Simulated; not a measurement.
# CdNiSe3: what a guessed cell relaxes into, part 2 of 2

The task: take a trial cell of CdNiSe3 to zero force and stress.

DFT PBE, scalar-relativistic, plane waves, PAW. The steps go on from the part before.

## Step 3: Final relaxation

The input, input.yaml:

```yaml
crystal:
  lattice:
    - [4.8584249, 0.0, 0.0]
    - [0.0, 4.8584249, 0.0]
    - [0.0, 0.0, 4.8584249]
  atoms:
    - { symbol: Cd, position: [0.5, 0.5, 0.5] }
    - { symbol: Ni, position: [0.0, 0.0, 0.0] }
    - { symbol: Se, position: [0.5, 0.0, 0.0] }
    - { symbol: Se, position: [0.0, 0.5, 0.0] }
    - { symbol: Se, position: [0.0, 0.0, 0.5] }
basis:
  ecutwfc: 420
kpoints:
  mp_grid: { grid: [8, 8, 8] }
hamiltonian:
  xc: pbe
scf:
  occupations: { method: gaussian, width: 0.1 }
output:
  forces: true
  stress: true
  eigenvalues: true
  write_density: true
  write_potential: true
  elf: true
  volumetric_format: npy
relax:
  adjacent_minimum: "off"
  f_tol: 0.01
  max_steps: 80
  cell: { stress_tol: 0.05 }
```

The run is started by

```bash
$ dft run input.yaml --threads 1 --pin off --max-ram 2048MiB --backend cpu --events-out ev --progress --plain --runs-dir out
```

What it wrote:

```text
Warning: RAYON_NUM_THREADS=1 ignored (pool sized by the plan → 1); use --threads N
Engine: dft, x86_64-unknown-linux-gnu
Pseudopotentials: kind: paw
Pseudopotential: Cd, paw, valence charge 20, recommended cutoff 420 eV (normal), Cd.paw
Pseudopotential: Ni, paw, valence charge 18, recommended cutoff 420 eV (normal), Ni.paw
Pseudopotential: Se, paw, valence charge 16, recommended cutoff 420 eV (normal), Se.paw
Functional definition: PBE
  parameter kappa = 0.804
  parameter beta = 0.06672455060314922
  exchange = pbe_x(kappa = kappa, mu = beta*pi^2/3)
  correlation = pbe_c(beta = beta)
Crystal: 5 atoms, lattice volume = 114.680 Å³
Basis set: ecut = 420 eV, 2205 PW (Γ), exchange–correlation on 72×72×72 points (8 copies of the dense FFT grid, shifted against one another)
Bands: 52, of which v1, the nominal top of the filled ones, is band 43 counted from 1 (42 counted from 0)
Symmetry: 48 space group operations
Space group: Pm-3m (ITA 221), of the structure as read, at distance tolerance 4.9e-5 Å
k-points: 35 of 512
Non-local potential: Cd, projectors of the file, l = 0: 3, l = 1: 2, l = 2: 2, l = 3: 1
Non-local potential: Ni, projectors of the file, l = 0: 3, l = 1: 2, l = 2: 3, l = 3: 1
Non-local potential: Se, projectors of the file, l = 0: 2, l = 1: 2, l = 2: 3, l = 3: 1
PAW form: soft (Blöchl's): semilocal exchange-correlation on the pseudo side does not see the compensation charge
PAW one-centre angular grid: Cd, 590 points (default); XC on 64 Gauss nodes
PAW one-centre angular grid: Ni, 590 points (default); XC on 64 Gauss nodes
PAW one-centre angular grid: Se, 590 points (default); XC on 64 Gauss nodes
Initial density: superposition of atomic densities (neutral atoms: chi_scale 0, normalization atom), corrected by the library's trained network
Initial wavefunctions: pseudopotential atomic-orbital guess
Functional: x = pbe(κ = 0.804, μ = 0.2195149727645171), c = pbe(β = 0.06672455060314922)
SCF iter   1: F=—  HF=-30500.366635 eV  |F-HF|=—  |Δ(HF+E_count)|=         —  Δρ=9.04e-3  dr2=9.88e-2  ethr=1.77e-3  ⟨swp⟩=6.5  Hψ=6492  notcnv=0  defer=29
preconditioner: auto → LDOS  [metal: Δε(μ)=0.046 eV  Ē_g=9.750 eV  σ=0.100 eV  W_gap=0.25  n_scr=32 (ndim 8)  ℏωp=21.9 eV  f_vac=0.015  D(μ)=4.14/eV (n_scr^D=26)  β→1.0]
SCF iter   2: F=—  HF=-30500.355766 eV  |F-HF|=—  |Δ(HF+E_count)|=   1.09e-2  Δρ=2.65e-3  dr2=4.48e-3  ethr=1.15e-4  ⟨swp⟩=2.0  Hψ=2720  notcnv=0  defer=72
SCF iter   3: F=—  HF=-30500.356815 eV  |F-HF|=—  |Δ(HF+E_count)|=   1.05e-3  Δρ=4.64e-3  dr2=1.56e-2  ethr=5.20e-6  ⟨swp⟩=2.0  Hψ=3330  notcnv=0  defer=72
SCF iter   4: F=—  HF=-30500.355208 eV  |F-HF|=—  |Δ(HF+E_count)|=   1.61e-3  Δρ=2.93e-4  dr2=6.60e-5  ethr=5.20e-6  ⟨swp⟩=2.0  Hψ=3315  notcnv=0  defer=72
SCF iter   5: F=—  HF=-30500.355265 eV  |F-HF|=—  |Δ(HF+E_count)|=   5.77e-5  Δρ=6.65e-5  dr2=4.26e-6  ethr=7.67e-8  ⟨swp⟩=2.0  Hψ=1902  notcnv=0  defer=72
SCF iter   6: F=—  HF=-30500.355265 eV  |F-HF|=—  |Δ(HF+E_count)|=   1.12e-7  Δρ=2.55e-5  dr2=5.93e-7  ethr=4.96e-9  ⟨swp⟩=2.0  Hψ=1968  notcnv=0  defer=72
SCF iter   7: F=-30500.355265 eV  HF=-30500.355265 eV  |F-HF|=1.36e-8  |Δ(HF+E_count)|=   5.89e-8  Δρ=4.29e-6  dr2=1.66e-8  ethr=1.16e-10  ⟨swp⟩=13.0  Hψ=12941  notcnv=0
SCF 1 converged in 7 iterations: F = -30500.355265 eV  dr2 = 1.66e-8
relax step   1: F+E_penalty+E_count = -30500.35526509 eV  Δ(F+E_penalty+E_count) = +0.000e0 eV  max|allowed force component| = 8.246e-29 eV/Å  Δτ_max = 0.0000 Å  P = -3.235 GPa  Ω = 114.680 Å³  (7 SCF iters, dr2 threshold 1.00e-7 eV, accepted)
Crystal: 5 atoms, lattice volume = 109.457 Å³
Basis set: ecut = 420 eV, 2103 PW (Γ), exchange–correlation on 72×72×72 points (8 copies of the dense FFT grid, shifted against one another)
Initial density: handed on by an earlier stage of this run
Initial wavefunctions: those handed on with the density
iter 1 solved again at ethr=2.37e-4 eV; its pass at ethr=3.10e-3 eV (dr2=2.03e-1 eV) is discarded
SCF iter   1: F=—  HF=-30500.438430 eV  |F-HF|=—  |Δ(HF+E_count)|=         —  Δρ=1.31e-2  dr2=2.00e-1  ethr=2.37e-4  ⟨swp⟩=1.5  Hψ=7691  notcnv=0
preconditioner: auto → LDOS  [metal: Δε(μ)=0.063 eV  Ē_g=10.019 eV  σ=0.100 eV  W_gap=0.34  n_scr=26 (ndim 8)  ℏωp=22.4 eV  f_vac=0.010  D(μ)=4.14/eV (n_scr^D=26)  β→1.0]
SCF iter   2: F=—  HF=-30500.426577 eV  |F-HF|=—  |Δ(HF+E_count)|=   1.19e-2  Δρ=1.00e-2  dr2=6.93e-2  ethr=2.33e-4  ⟨swp⟩=2.0  Hψ=2355  notcnv=0
SCF iter   3: F=—  HF=-30500.421227 eV  |F-HF|=—  |Δ(HF+E_count)|=   5.35e-3  Δρ=8.60e-4  dr2=3.35e-4  ethr=8.05e-5  ⟨swp⟩=2.0  Hψ=2274  notcnv=0  defer=9
SCF iter   4: F=—  HF=-30500.421470 eV  |F-HF|=—  |Δ(HF+E_count)|=   2.44e-4  Δρ=1.01e-3  dr2=8.05e-4  ethr=3.90e-7  ⟨swp⟩=2.0  Hψ=3353  notcnv=0  defer=9
SCF iter   5: F=—  HF=-30500.421442 eV  |F-HF|=—  |Δ(HF+E_count)|=   2.85e-5  Δρ=2.82e-4  dr2=6.21e-5  ethr=3.90e-7  ⟨swp⟩=2.0  Hψ=2224  notcnv=0  defer=9
SCF iter   6: F=—  HF=-30500.421437 eV  |F-HF|=—  |Δ(HF+E_count)|=   4.95e-6  Δρ=3.00e-5  dr2=6.77e-7  ethr=7.23e-8  ⟨swp⟩=2.0  Hψ=2009  notcnv=0  defer=9
SCF iter   7: F=-30500.421437 eV  HF=-30500.421437 eV  |F-HF|=3.30e-8  |Δ(HF+E_count)|=   1.04e-7  Δρ=6.50e-6  dr2=4.70e-8  ethr=5.81e-10  ⟨swp⟩=11.1  Hψ=13090  notcnv=0
SCF 2 converged in 7 iterations: F = -30500.421437 eV  dr2 = 4.70e-8
relax step   2: F+E_penalty+E_count = -30500.42143704 eV  Δ(F+E_penalty+E_count) = -6.617e-2 eV  max|allowed force component| = 2.325e-29 eV/Å  Δτ_max = 0.0000 Å  P = -0.648 GPa  Ω = 109.457 Å³  energy of the carried Pulay correction = +8.988e-4 eV  (7 SCF iters, dr2 threshold 5.00e-7 eV, accepted)
Crystal: 5 atoms, lattice volume = 108.222 Å³
iter 1 solved again at ethr=1.49e-5 eV; its pass at ethr=3.10e-3 eV (dr2=1.28e-2 eV) is discarded
SCF iter   1: F=—  HF=-30500.424862 eV  |F-HF|=—  |Δ(HF+E_count)|=         —  Δρ=3.32e-3  dr2=1.26e-2  ethr=1.49e-5  ⟨swp⟩=2.1  Hψ=7141  notcnv=0
preconditioner: auto → LDOS  [metal: Δε(μ)=0.030 eV  Ē_g=10.040 eV  σ=0.100 eV  W_gap=0.17  n_scr=26 (ndim 8)  ℏωp=22.6 eV  f_vac=0.010  D(μ)=3.89/eV (n_scr^D=26)  β→1.0]
SCF iter   2: F=—  HF=-30500.424095 eV  |F-HF|=—  |Δ(HF+E_count)|=   7.67e-4  Δρ=2.23e-3  dr2=3.28e-3  ethr=1.46e-5  ⟨swp⟩=2.0  Hψ=1988  notcnv=0
SCF iter   3: F=—  HF=-30500.423834 eV  |F-HF|=—  |Δ(HF+E_count)|=   2.62e-4  Δρ=2.94e-4  dr2=5.79e-5  ethr=3.82e-6  ⟨swp⟩=2.0  Hψ=2056  notcnv=0
SCF iter   4: F=—  HF=-30500.423885 eV  |F-HF|=—  |Δ(HF+E_count)|=   5.10e-5  Δρ=2.10e-4  dr2=3.45e-5  ethr=6.74e-8  ⟨swp⟩=2.0  Hψ=2659  notcnv=0
SCF iter   5: F=—  HF=-30500.423885 eV  |F-HF|=—  |Δ(HF+E_count)|=   2.45e-7  Δρ=1.40e-4  dr2=1.62e-5  ethr=4.01e-8  ⟨swp⟩=2.0  Hψ=1995  notcnv=0
SCF iter   6: F=—  HF=-30500.423883 eV  |F-HF|=—  |Δ(HF+E_count)|=   1.09e-6  Δρ=3.96e-5  dr2=1.27e-6  ethr=1.88e-8  ⟨swp⟩=1.0  Hψ=1820  notcnv=0
SCF iter   7: F=-30500.423883 eV  HF=-30500.423883 eV  |F-HF|=1.16e-8  |Δ(HF+E_count)|=   5.93e-8  Δρ=3.59e-6  dr2=1.35e-8  ethr=5.81e-10  ⟨swp⟩=8.6  Hψ=12154  notcnv=0
SCF 3 converged in 7 iterations: F = -30500.423883 eV  dr2 = 1.35e-8
relax step   3: F+E_penalty+E_count = -30500.42388337 eV  Δ(F+E_penalty+E_count) = -2.446e-3 eV  max|allowed force component| = 3.082e-29 eV/Å  Δτ_max = 0.0000 Å  P = +0.078 GPa  Ω = 108.222 Å³  energy of the carried Pulay correction = +1.117e-3 eV  (7 SCF iters, dr2 threshold 5.00e-7 eV, accepted)
Crystal: 5 atoms, lattice volume = 108.353 Å³
iter 1 solved again at ethr=1.81e-7 eV; its pass at ethr=3.10e-3 eV (dr2=1.56e-4 eV) is discarded
SCF iter   1: F=—  HF=-30500.423842 eV  |F-HF|=—  |Δ(HF+E_count)|=         —  Δρ=3.63e-4  dr2=1.51e-4  ethr=1.81e-7  ⟨swp⟩=2.1  Hψ=6827  notcnv=0
preconditioner: auto → LDOS  [metal: Δε(μ)=0.062 eV  Ē_g=10.013 eV  σ=0.100 eV  W_gap=0.31  n_scr=26 (ndim 8)  ℏωp=22.6 eV  f_vac=0.010  D(μ)=3.87/eV (n_scr^D=26)  β→1.0]
SCF iter   2: F=—  HF=-30500.423846 eV  |F-HF|=—  |Δ(HF+E_count)|=   3.95e-6  Δρ=2.28e-4  dr2=3.36e-5  ethr=1.75e-7  ⟨swp⟩=2.0  Hψ=1971  notcnv=0
SCF iter   3: F=—  HF=-30500.423882 eV  |F-HF|=—  |Δ(HF+E_count)|=   3.60e-5  Δρ=1.13e-4  dr2=9.32e-6  ethr=3.91e-8  ⟨swp⟩=2.0  Hψ=3235  notcnv=0
SCF iter   4: F=—  HF=-30500.423891 eV  |F-HF|=—  |Δ(HF+E_count)|=   8.91e-6  Δρ=1.12e-5  dr2=7.72e-8  ethr=1.08e-8  ⟨swp⟩=2.0  Hψ=1984  notcnv=0
SCF iter   5: F=-30500.423891 eV  HF=-30500.423891 eV  |F-HF|=7.48e-9  |Δ(HF+E_count)|=   7.12e-9  Δρ=3.64e-6  dr2=1.01e-8  ethr=1.75e-11  ⟨swp⟩=7.3  Hψ=10987  notcnv=0
SCF 4 converged in 5 iterations: F = -30500.423891 eV  dr2 = 1.01e-8
relax step   4: F+E_penalty+E_count = -30500.42389121 eV  Δ(F+E_penalty+E_count) = -7.846e-6 eV  max|allowed force component| = 1.325e-29 eV/Å  Δτ_max = 0.0000 Å  P = -0.001 GPa  Ω = 108.353 Å³  energy of the carried Pulay correction = +1.094e-3 eV  (5 SCF iters, dr2 threshold 1.51e-8 eV, accepted)
Basis set: ecut = 420 eV, 2103 PW (Γ), exchange–correlation on 64×64×64 points (8 copies of the dense FFT grid, shifted against one another)
Initial wavefunctions: pseudopotential atomic-orbital guess (no wavefunctions were taken with the density)
iter 1 solved again at ethr=1.06e-7 eV; its pass at ethr=3.10e-3 eV (dr2=9.08e-5 eV) is discarded
SCF iter   1: F=—  HF=-30500.422881 eV  |F-HF|=—  |Δ(HF+E_count)|=         —  Δρ=8.93e-5  dr2=1.53e-6  ethr=1.06e-7  ⟨swp⟩=3.0  Hψ=11536  notcnv=0
preconditioner: auto → LDOS  [metal: Δε(μ)=0.061 eV  Ē_g=10.014 eV  σ=0.100 eV  W_gap=0.31  n_scr=26 (ndim 8)  ℏωp=22.6 eV  f_vac=0.012  D(μ)=3.88/eV (n_scr^D=26)  β→1.0]
SCF iter   2: F=—  HF=-30500.422680 eV  |F-HF|=—  |Δ(HF+E_count)|=   2.01e-4  Δρ=4.28e-4  dr2=1.57e-4  ethr=1.78e-9  ⟨swp⟩=3.0  Hψ=3545  notcnv=0
SCF iter   3: F=—  HF=-30500.422668 eV  |F-HF|=—  |Δ(HF+E_count)|=   1.14e-5  Δρ=1.05e-4  dr2=1.32e-5  ethr=1.78e-9  ⟨swp⟩=2.7  Hψ=3390  notcnv=0
SCF iter   4: F=—  HF=-30500.422668 eV  |F-HF|=—  |Δ(HF+E_count)|=   1.52e-7  Δρ=9.36e-5  dr2=5.93e-6  ethr=1.78e-9  ⟨swp⟩=2.0  Hψ=3332  notcnv=0
SCF iter   5: F=—  HF=-30500.422667 eV  |F-HF|=—  |Δ(HF+E_count)|=   6.73e-7  Δρ=7.02e-6  dr2=3.19e-8  ethr=1.78e-9  ⟨swp⟩=2.0  Hψ=3317  notcnv=0
SCF iter   6: F=—  HF=-30500.422667 eV  |F-HF|=—  |Δ(HF+E_count)|=   1.54e-9  Δρ=1.83e-6  dr2=1.89e-9  ethr=3.71e-11  ⟨swp⟩=2.0  Hψ=3224  notcnv=0
SCF iter   7: F=—  HF=-30500.422667 eV  |F-HF|=—  |Δ(HF+E_count)|=  6.69e-10  Δρ=3.34e-7  dr2=8.00e-11  ethr=2.19e-12  ⟨swp⟩=2.0  Hψ=2916  notcnv=0
SCF iter   8: F=-30500.422667 eV  HF=-30500.422667 eV  |F-HF|=7.28e-12  |Δ(HF+E_count)|=  4.37e-11  Δρ=4.60e-8  dr2=1.06e-12  ethr=1.00e-12  ⟨swp⟩=5.7  Hψ=8273  notcnv=0
SCF 5 converged in 8 iterations: F = -30500.422667 eV  dr2 = 1.06e-12
relax step   5: F+E_penalty+E_count = -30500.42266732 eV  Δ(F+E_penalty+E_count) = +1.224e-3 eV  max|allowed force component| = 1.719e-29 eV/Å  Δτ_max = 0.0000 Å  P = +0.004 GPa  Ω = 108.353 Å³  stress off target by 3.96e-3 GPa  SCF on the basis re-selected at this cell (its energy is not comparable with the rows above)  (8 SCF iters)
basis re-selected at this cell: Δ(F+E_penalty+E_count) = +1.224e-3 eV, ΔP = +0.005 GPa vs the last step (what re-selecting the basis moved, of the pressure what is left beyond the Pulay correction that the steps carried, after the strain that the cell walked since its last selection, with what the two solves' SCF thresholds leave and, on support functions, any second-order correction that the steps lacked; it is no measure of the basis error at this ecutwfc). The dense FFT grid was sized anew with the basis: this SCF ran on 32×32×32 points, the steps before it on 36×36×36, so part of this shift can come from that change (see relax.cell in the input reference). This SCF's stress stands 3.96e-3 GPa from its target on what of the cell is left free (relax.cell.stress_tol is 5.00e-2 GPa) and its largest allowed force component is 1.72e-29 eV/Å (relax.f_tol is 1.00e-2 eV/Å): within both
SCF converged after 8 iterations
Free energy (F): -30500.422667 eV
Harris-Foulkes:  -30500.422667 eV  (|F-HF|=7.28e-12)
Internal energy: -30500.403292 eV  (E = F + TS)
E sigma→0 (E₀):  -30500.412980 eV
Entropy (-TS):   -0.019375 eV (-3.875 meV/atom)
Fermi energy:    10.028281 eV
--- Per-component energies (eV) ---
  E_band       = -1959.597608
  E_kinetic    = 1140.357612
  E_local      = -14954.066153  (includes V_loc(G=0)·N_el)
  E_nonlocal   = -1109.075005
  E_hartree    = 7003.380518
  E_xc         = -570.585312
  E_vxc        = -620.747433  (∫ρ·V_xc dr)
  E_paw        = -11454.531030  (= ΣΔE_a)
  E_vpaw       = -422.826455  (= ΣTr[D̂ρ^β])
  E_aug_tail   = -0.001138  (compensation charges beyond the density's cutoff)
  E_ewald      = -10555.882784
  E_smearing   = -0.019375  (= −TS)
  E_closure    = 0.000000  (closes the sum)
  Σ components = -30500.422667   (vs F -30500.422667, Δ=0.00e0)
--- Forces (eV/Å), atoms counted from 1 ---
  atom   1  Cd    -0.00000000    -0.00000000    -0.00000000
  atom   2  Ni     0.00000000     0.00000000     0.00000000
  atom   3  Se     0.00000000     0.00000000    -0.00000000
  atom   4  Se     0.00000000    -0.00000000     0.00000000
  atom   5  Se     0.00000000     0.00000000     0.00000000
  max |Σ_I F_I| component: 1.92e-29 eV/Å
--- Stress (GPa, compression-positive) ---
        0.003963       0.000000      -0.000000
        0.000000       0.003963      -0.000000
       -0.000000      -0.000000       0.003963
  P = ⅓ Tr σ = 0.0040 GPa (0.040 kbar)
--- Band table (eV; the first three rows and the last of 35) ---
  k-point 0: bands = ["-93.2257", "-92.2454", "-53.6486", "-53.6486", "-53.6486", "-53.3130", "-53.3130", "-53.3130", "-37.7013", "-37.6992", "-37.6992", "-37.6720", "-37.6720", "-37.6720", "-37.6674", "-37.6674", "-37.6674", "-37.6057", "-37.6057", "-37.6056", "-37.6056", "-37.6056", "-37.6035", "-4.2360", "-1.9970", "-1.9970", "1.8923", "1.8923", "1.8923", "1.9175", "1.9175", "5.3289", "5.3289", "5.3289", "8.0102", "8.0102", "8.0102", "8.4012", "8.5376", "8.5376", "9.1374", "9.1374", "9.1374", "9.8332", "9.8332", "9.8332", "13.3595", "16.0102", "16.0102", "17.1967", "17.1967", "17.1967"]
  k-point 1: bands = ["-93.2257", "-92.2454", "-53.6487", "-53.6486", "-53.6486", "-53.3130", "-53.3130", "-53.3130", "-37.7012", "-37.6992", "-37.6992", "-37.6720", "-37.6718", "-37.6718", "-37.6676", "-37.6676", "-37.6674", "-37.6057", "-37.6056", "-37.6056", "-37.6056", "-37.6056", "-37.6036", "-4.1728", "-2.0764", "-1.9884", "1.8836", "1.8836", "1.8927", "1.9061", "1.9196", "5.2440", "5.4022", "5.4022", "7.8671", "7.8671", "8.0108", "8.1302", "8.5378", "8.8081", "9.0508", "9.2131", "9.2131", "9.8063", "9.8063", "9.8371", "13.8440", "15.7600", "16.3398", "16.6802", "16.6802", "17.2644"]
  k-point 2: bands = ["-93.2257", "-92.2454", "-53.6487", "-53.6486", "-53.6486", "-53.3130", "-53.3130", "-53.3130", "-37.7009", "-37.6992", "-37.6991", "-37.6720", "-37.6713", "-37.6713", "-37.6681", "-37.6681", "-37.6674", "-37.6057", "-37.6056", "-37.6056", "-37.6056", "-37.6054", "-37.6038", "-3.9950", "-2.2961", "-1.9674", "1.8631", "1.8631", "1.8780", "1.8936", "1.9249", "5.1575", "5.6092", "5.6092", "7.3741", "7.5228", "7.5228", "8.0124", "8.5384", "8.8589", "9.3504", "9.3504", "9.4841", "9.7670", "9.7670", "10.0509", "14.9401", "14.9459", "16.1143", "16.1143", "17.2348", "17.4613"]
  k-point 34: bands = ["-93.2258", "-92.2454", "-53.6489", "-53.6489", "-53.6489", "-53.3130", "-53.3130", "-53.3130", "-37.6990", "-37.6990", "-37.6990", "-37.6700", "-37.6700", "-37.6700", "-37.6693", "-37.6693", "-37.6693", "-37.6064", "-37.6053", "-37.6053", "-37.6049", "-37.6049", "-37.6049", "-2.5848", "-2.5848", "-2.5848", "1.9273", "1.9273", "1.9622", "1.9622", "1.9622", "2.9559", "5.2532", "5.2532", "5.2532", "6.1739", "6.1739", "8.2898", "8.9147", "8.9147", "8.9147", "10.8846", "10.8846", "10.8846", "12.8726", "12.8726", "16.3286", "16.3286", "16.3286", "17.6081", "17.6081", "17.6081"]
--- Relaxed structure (4 steps of the walk, 4 accepted, 1 SCFs on fresh bases) ---
  F+E_penalty+E_count = -30500.42266732 eV   max|allowed force component| = 1.719e-29 eV/Å   (the final SCF, on the basis selected at the relaxed cell)
  cell:  # Å, volume = 108.3528 Å³
    - [4.7673826717844525, -1.6049416203226994e-35, -3.851859888774471e-34]
    - [2.4074124304840444e-34, 4.7673826717844525, 0.0]
    - [-3.851859888774472e-34, 0.0, 4.7673826717844525]
  atoms:
    - { symbol: Cd, position: [0.5, 0.5, 0.5] }
    - { symbol: Ni, position: [7.432694174945976e-37, 3.0969559044346836e-38, -4.645433859145711e-38] }
    - { symbol: Se, position: [0.5, -2.0646372698234363e-38, -2.2711009981217257e-37] }
    - { symbol: Se, position: [5.36805690491977e-37, 0.5, -2.2711009980916604e-37] }
    - { symbol: Se, position: [5.368056904799549e-37, 2.890492179765761e-37, 0.5] }
```

Run time: 76 s. Hardware: 1 thread of Intel Xeon Platinum 8375C at 2.90GHz (Ice Lake), shared host; peak memory 0.56 GiB.

Step by step:

| step | energy from step 1 (eV/cell) | largest force component (eV/Å) | pressure (GPa) | volume (Å³) |
| --- | --- | --- | --- | --- |
| 1 | 0.0000 | 0.0000 | -3.23 | 114.68 |
| 2 | -0.0662 | 0.0000 | -0.65 | 109.46 |
| 3 | -0.0686 | 0.0000 | 0.08 | 108.22 |
| 4 | -0.0686 | 0.0000 | 0.00 | 108.35 |
| 5 | -0.0674 | 0.0000 | 0.00 | 108.35 |

Step 1 is the start. Step 5 repeats the geometry before it on a plane-wave basis chosen anew for that cell, so its energy need not be comparable with the rows above.

|  | before | after | change |
| --- | --- | --- | --- |
| a (Å) | 4.858 | 4.767 | -1.9 % |
| b (Å) | 4.858 | 4.767 | -1.9 % |
| c (Å) | 4.858 | 4.767 | -1.9 % |
| volume (Å³/atom) | 22.94 | 21.67 | -5.5 % |
| shortest distance (Å) | 2.429 | 2.384 | -1.9 % |
| space group (0.01 Å) | Pm-3m | Pm-3m | same |

The run keeps the 48 symmetry operations of the start, so it could not have lowered the symmetry.

Density in a lattice plane of the grid's cell (edges 4.77 and 4.77 Å, at 0.000 of the third edge), which holds Ni and Se.

Ten even steps from '0' (0.02 e/Å³) to '9' (60.84 e/Å³):
```
641000000013431000000014
110000000001110000000001
000000000000000000000000
000000000000000000000000
000000000000000000000000
000000000000000000000000
000000000000000000000000
110000000000000000000001
431000000000000000000013
751000000000000000000015
431000000000000000000013
110000000000000000000001
000000000000000000000000
000000000000000000000000
000000000000000000000000
000000000000000000000000
000000000000000000000000
110000000001110000000001
641000000013431000000014
962000000015751000000026
```
Columns run along the first of these edges and rows up along the second, over one cell in 24 and 20 even steps from the bottom left corner. Atoms in the plane (fractional): Ni at (0.00, 1.00), Se at (0.50, 1.00), Se at (0.00, 0.50).

ELF in the same plane.

Ten even steps from '0' (0.03) to '9' (0.81):
```
764212589863236898521246
443212478987678987421234
222112368999999986321122
122111246899999864211122
554432123578887532123445
888764211245654211246788
889886421112221112468898
668998741000000014789986
236999862000000026899963
125899863100000136899852
236999862000000026899963
668998741000000014789986
889886421112221112468898
888764211245654211246788
554432123578887532123445
122111246899999864211122
222112368999999986321122
443212478987678987421234
764212589863236898521246
975212589841114898521257
```
Columns run along the first of these edges and rows up along the second, over one cell in 24 and 20 even steps from the bottom left corner. Atoms in the plane (fractional): Ni at (0.00, 1.00), Se at (0.50, 1.00), Se at (0.00, 0.50).

Both are smooth fields of the valence electrons: close to the nuclei they are not physical.

The highest ELF values outside the cores: 0.82 in the shell around Se, 0.8 Å from Se.

## Step 4: Results

What follows sums up all 2 parts. Changes of volume or cell count from the first structure of part 1.

| quantity | value |
| --- | --- |
| symmetry at the end (tolerance 0.05 Å) | space group Pm-3m (No. 221) |
| conventional cell | a = 4.767 Å, b = 4.767 Å, c = 4.767 Å, α = 90.00°, β = 90.00°, γ = 90.00° |
| volume | 21.67 Å³/atom |
| energy over the elements | +0.20 eV/atom |
| gap on the mesh | none (metal) |

What this shows: The space group Pm-3m (No. 221) is kept, and the volume per atom shrinks by 5.5 % from the first guess. With a positive formation energy it can't be a ground state. No finished test with a distortion of lower symmetry is shown, so the end may be a saddle point. A spin-polarised run here lost its starting moments, which speaks against magnetism, though one start doesn't rule it out. Other magnetic orders were not searched.
